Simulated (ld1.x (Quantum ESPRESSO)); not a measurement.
**Pseudopotential generation for nickel: ultrasoft, PBEsol**

Task: generate the file, and judge it by its errors in other configurations, its logarithmic derivatives, its ghosts and its cutoff.

The numbers are computed with ld1.x (Quantum ESPRESSO) 7.5 (PBEsol, scalar-relativistic, spin-unpolarised reference atom).

## (1) The atom and the settings

Typed settings, in words:

```
element                 : nickel (Ni, Z = 28)
type                    : ultrasoft
frozen core             : [Ne]
valence charge          : 18
reference configuration : 3s2 3p6 3d8 4s1.75 4p0 (charge +0.25)
partial waves           : 3s (bound): rcut 1.00, rcutus 1.10 bohr; 4s (bound): rcut 1.00, rcutus 1.10 bohr; 3p (bound): rcut 1.15, rcutus 1.60 bohr; 4p (bound, empty): rcut 1.15, rcutus 1.60 bohr; 3d (bound): rcut 0.75, rcutus 1.00 bohr; 3d channel at 2.65 Ry: rcut 0.75, rcutus 1.00 bohr
local potential         : all-electron potential smoothed inside 0.95 bohr (lloc = -1)
core correction         : a·sin(br)/r model core inside 0.80 bohr
augmentation charge     : PSQ, inside the norm-conserving radii
```

The nodes and maxima of the atom's own shells, from an earlier all-electron run, set the scale for the radii.

All-electron outer shells of the reference configuration (PBEsol, scalar-relativistic, ld1.x):

| shell | level (eV) | outermost node (bohr) | outermost maximum (bohr) |
| --- | --- | --- | --- |
| 2s | -982.95 | 0.07 | 0.21 |
| 2p | -846.26 | – | 0.16 |
| 3s | -112.90 | 0.30 | 0.64 |
| 3p | -73.38 | 0.27 | 0.65 |
| 3d | -11.01 | – | 0.63 |
| 4s | -7.44 | 0.92 | 2.21 |
| 4p | -2.64 | 1.00 | 2.98 |

## (2) The generation run

Input file Ni.in:

```
 &input
   title='Ni', zed=28., rel=1, dft='PBESOL', iswitch=3,
   config='[Ar] 3d8 4s1.75 4p0',
   nld=3, rlderiv=1.75, eminld=-10.0, emaxld=5.0, deld=0.04
 /
 &inputp
   pseudotype=3, tm=.true., lloc=-1, rcloc=0.95,
   nlcc=.true., rcore=0.80,
   which_augfun='PSQ', rmatch_augfun_nc=.true.,
   file_pseudopw='Ni.UPF', file_wfcaegen='ae.wfc', file_wfcncgen='nc.wfc', file_beta='beta', file_chi='chi', file_wfcusgen='us.wfc'
 /
6
3S  1  0   2.00   0.00  1.00  1.10  0.0
4S  2  0   1.75   0.00  1.00  1.10  0.0
3P  2  1   6.00   0.00  1.15  1.60  0.0
4P  3  1   0.00   0.00  1.15  1.60  0.0
3D  3  2   8.00   0.00  0.75  1.00  0.0
3D  3  2   0.00   2.65  0.75  1.00  0.0
 &test
   configts(1)='3s2 3p6 3d8 4s1.75 4p0'
 /
```

Run with:

```console
$ ld1.x < Ni.in > Ni.out
```

What the program wrote to Ni.out (without the banner and most projector matrices):

```text
     Program LD1 v.7.5
     --------------------------- All-electron run ----------------------------

     Ni
     scalar relativistic calculation

     atomic number is 28.00
     dft =PBESOL   lsd =0 sic =0 latt =0  beta=0.20 tr2=1.0E-14
     Exchange-correlation= PBESOL
                           (   1   4  10   8   0   0   0)
     mesh =1195 r(mesh) =  98.77016 a.u. xmin = -7.00 dx = 0.01250
     1 Ry =  13.60569312 eV, c = 137.03599908

     n l     nl                  e(Ry)          e(Ha)          e(eV)
     1 0     1S 1( 2.00)      -603.1646      -301.5823     -8206.4726
     2 0     2S 1( 2.00)       -72.2455       -36.1227      -982.9496
     2 1     2P 1( 6.00)       -62.1990       -31.0995      -846.2611
     3 0     3S 1( 2.00)        -8.2980        -4.1490      -112.9000
     3 1     3P 1( 6.00)        -5.3934        -2.6967       -73.3807
     3 2     3D 1( 8.00)        -0.8095        -0.4048       -11.0144
     4 0     4S 1( 1.75)        -0.5471        -0.2736        -7.4439
     4 1     4P 1( 0.00)        -0.1941        -0.0970        -2.6408

     final scf error:  6.1E-16 reached in  28 iterations

     Etot =   -3038.352965 Ry,   -1519.176483 Ha,  -41338.898043 eV

     Ekin =    3080.221757 Ry,    1540.110879 Ha,   41908.551978 eV
     Encl =   -7291.195875 Ry,   -3645.597938 Ha,  -99201.773577 eV
     Eh   =    1296.329471 Ry,     648.164735 Ha,   17637.460966 eV
     Exc  =    -123.708318 Ry,     -61.854159 Ha,   -1683.137410 eV

     normalization and overlap integrals

     s(1S/1S) =  1.000000  <r> =   0.0541  <r2> =    0.0039  r(max) =   0.0353
     s(2S/2S) =  1.000000  <r> =   0.2451  <r2> =    0.0709  r(max) =   0.2055
     s(2P/2P) =  1.000000  <r> =   0.2154  <r2> =    0.0570  r(max) =   0.1641
     s(3S/3S) =  1.000000  <r> =   0.7407  <r2> =    0.6341  r(max) =   0.6410
     s(3P/3P) =  1.000000  <r> =   0.7791  <r2> =    0.7173  r(max) =   0.6491
     s(3D/3D) =  1.000000  <r> =   1.0066  <r2> =    1.3694  r(max) =   0.6331
     s(4S/4S) =  1.000000  <r> =   2.7174  <r2> =    8.5846  r(max) =   2.2096
     s(4P/4P) =  1.000000  <r> =   3.8937  <r2> =   18.1173  r(max) =   2.9826

     ------------------------ End of All-electron run ------------------------

     --------------------- Generating US pseudopotential ---------------------

      Generating local potential from pseudized AE potential:
      Matching radius rcloc =   0.9500

      Local pseudo, rcloc= 0.944 Estimated cut-off energy=    27.74 Ry

      Computing core charge for nlcc:

       r > 0.80 : true rho core
       r < 0.80 : rho core = a sin(br)/r    a=   0.12  b=   3.62

      Integrated core pseudo-charge :   0.03
      Wfc-us  3S rcutus= 1.097  Estimated cut-off energy=    43.72 Ry
      Wfc-us  4S rcutus= 1.097  Estimated cut-off energy=    85.62 Ry
      Wfc-us  3P rcutus= 1.596  Estimated cut-off energy=    34.15 Ry
      Wfc-us  4P rcutus= 1.596  Estimated cut-off energy=    64.84 Ry
      Wfc-us  3D rcutus= 0.993  Estimated cut-off energy=   115.67 Ry
      Wfc-us  3D rcutus= 0.993  Estimated cut-off energy=   142.54 Ry

     Q pseudized with Bessel functions
     Expected ecutrho=   11243.3185 due to l1=  0   l2=  2

     ------------------- End of pseudopotential generation -------------------

     [... the all-electron block is printed once more ...]


     Computing logarithmic derivative in   1.75341
     Computing logarithmic derivative in   1.75341
     Computing the partial wave expansion
     R is outside the sphere for l=    0 j= 0.00
     R is outside the sphere for l=    0 j= 0.00
     R is outside the sphere for l=    1 j= 0.00
     R is outside the sphere for l=    1 j= 0.00
     R is outside the sphere for l=    2 j= 0.00
     R is outside the sphere for l=    2 j= 0.00

     ---------------------- Testing the pseudopotential ----------------------

     Ni
     scalar relativistic calculation

     atomic number is 28.00   valence charge is 18.00
     dft =PBESOL   lsd =0 sic =0 latt =0  beta=0.20 tr2=1.0E-14
     mesh =1195 r(mesh) =  98.77016 xmin = -7.00 dx = 0.01250

     n l     nl             e AE (Ry)        e PS (Ry)    De AE-PS (Ry)
     1 0     3S   1( 2.00)       -8.29800       -8.29791       -0.00009
     2 1     3P   1( 6.00)       -5.39338       -5.39330       -0.00008
     3 2     3D   1( 8.00)       -0.80954       -0.80949       -0.00005
     2 0     4S   1( 1.75)       -0.54711       -0.54709       -0.00002
     3 1     4P   1( 0.00)       -0.19409       -0.19412        0.00003

     eps = 7.7E-15  iter =  7

     Etot =   -3038.352965 Ry,   -1519.176483 Ha,  -41338.898043 eV
     Etotps =  -341.075822 Ry,    -170.537911 Ha,   -4640.572967 eV

     Ekin =     106.742941 Ry,      53.371471 Ha,    1452.311703 eV
     Encl =    -783.335170 Ry,    -391.667585 Ha,  -10657.817935 eV
     Ehrt =     294.754784 Ry,     147.377392 Ha,    4010.343134 eV
     Ecxc =     -32.638715 Ry,     -16.319358 Ha,    -444.072344 eV
     (Ecc =      -0.014660 Ry,      -0.007330 Ha,      -0.199454 eV)
     Epseu=      73.400338 Ry,      36.700169 Ha,     998.662474 eV

     ---------------------- End of pseudopotential test ----------------------
```

Run time: 2 s. Hardware: 1 thread of Neoverse-V2, shared host. (Generation and the later configuration tests together.)

All-electron and pseudo partial waves u(r) = r·R(r), from the program's wave files:

```tsv
r (bohr)	3s AE	3s PS
0.080	-0.1220	0.3502
0.160	-0.6895	0.6776
0.240	-0.4292	0.9617
0.320	0.1482	1.1866
0.400	0.6847	1.3424
0.480	1.0527	1.4261
0.560	1.2446	1.4411
0.640	1.2980	1.3970
0.720	1.2582	1.3070
0.800	1.1635	1.1868
0.880	1.0419	1.0516
0.960	0.9117	0.9145
1.040	0.7843	0.7845
1.120	0.6661	0.6661
1.200	0.5600	0.5600
1.280	0.4672	0.4672
1.360	0.3873	0.3873
1.440	0.3194	0.3194
1.520	0.2623	0.2623
1.600	0.2146	0.2146
1.680	0.1751	0.1751
1.760	0.1426	0.1426
1.840	0.1158	0.1158
1.920	0.0939	0.0939
2.000	0.0760	0.0760
2.080	0.0614	0.0614
```

[end of part 1 of 2]
